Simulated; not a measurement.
# H5OPSi, SMILES O[SiH2]P: an atomisation energy

Computed with an electronic-structure code, Python API.

Typed at the interpreter:
```pycon
>>> from collections import Counter
>>> import dft
>>> from ase import Atoms
>>> config = {
...     "basis": "cc-pVDZ",
...     "xc": "pbe0",
... }
>>> def total_energy(molecule, charge=0, unpaired=0):
...     calc = (
...         molecule.calculation()
...         .basis(gaussian=config["basis"])
...         .functional(config["xc"])
...     )
...     if charge:
...         calc = calc.charge(charge)
...     if unpaired:
...         calc = calc.spin("collinear", total=unpaired)
...     report = calc.run().report
...     if report["published_state_doubts"]:
...         print("  doubts:", report["published_state_doubts"])
...     return report["free_energy_ev"]
...
>>> atoms = Atoms(["O", "Si", "P", "H", "H", "H", "H", "H"], positions=[
...     (-1.6153, 1.0298, 0.07),
...     (-0.6022, -0.3512, 0.1775),
...     (1.4594, 0.2812, 0.6516),
...     (-1.2601, 1.5407, -0.7004),
...     (-1.0968, -1.2402, 1.239),
...     (-0.611, -1.0694, -1.1059),
...     (1.6963, 0.8276, -0.6734),
...     (2.0296, -1.0184, 0.3417),
... ])
>>> mol = dft.Crystal.molecule_from_ase(atoms)
>>> # Hund ground states
>>> unpaired = {"O": 2, "Si": 2, "P": 3, "H": 1}
>>> counts = Counter(site.symbol for site in mol.cartesian_sites)
>>> atom_energy = {s: total_energy(dft.Crystal.molecule().atom(s, (0, 0, 0)), 0, unpaired[s]) for s in counts}

>>> whole = total_energy(mol, 0, 0)
>>> for s, e in atom_energy.items():
...     print(f"{s:2s} x{counts[s]}  {e:14.5f} eV")
...
O  x1     -2040.66463 eV
Si x1     -7870.82154 eV
P  x1     -9282.68459 eV
H  x5       -13.61358 eV
>>> print(f"H5OPSi: {whole:.5f} eV")
H5OPSi: -19286.50203 eV
>>> split = sum(counts[s] * e for s, e in atom_energy.items()) - whole
>>> print(f"atomisation energy (no zero-point term): {96.485332 * split:.1f} kJ/mol, {split / sum(counts.values()):.3f} eV an atom")
atomisation energy (no zero-point term): 2341.1 kJ/mol, 3.033 eV an atom
```

2341.1 kJ/mol from the electronic energies, without the zero-point term.

Caveats:
- Total energies depend on the basis set; only differences at equal settings carry meaning.
- The geometry is a force-field or estimated start, not a minimum of this method, and the basis set is short of its limit. All parts are taken at fixed geometry, without zero-point energy.
- For Al to Cl the sets with a tight d function, cc-pV(X+d)Z, are usual.
- Hardware and time: 2.6 s on 1 thread of Arm Neoverse V2, on a shared host, peak memory 0.2 GiB.

(Lines on the test bed's own set-up are left out of the output.)
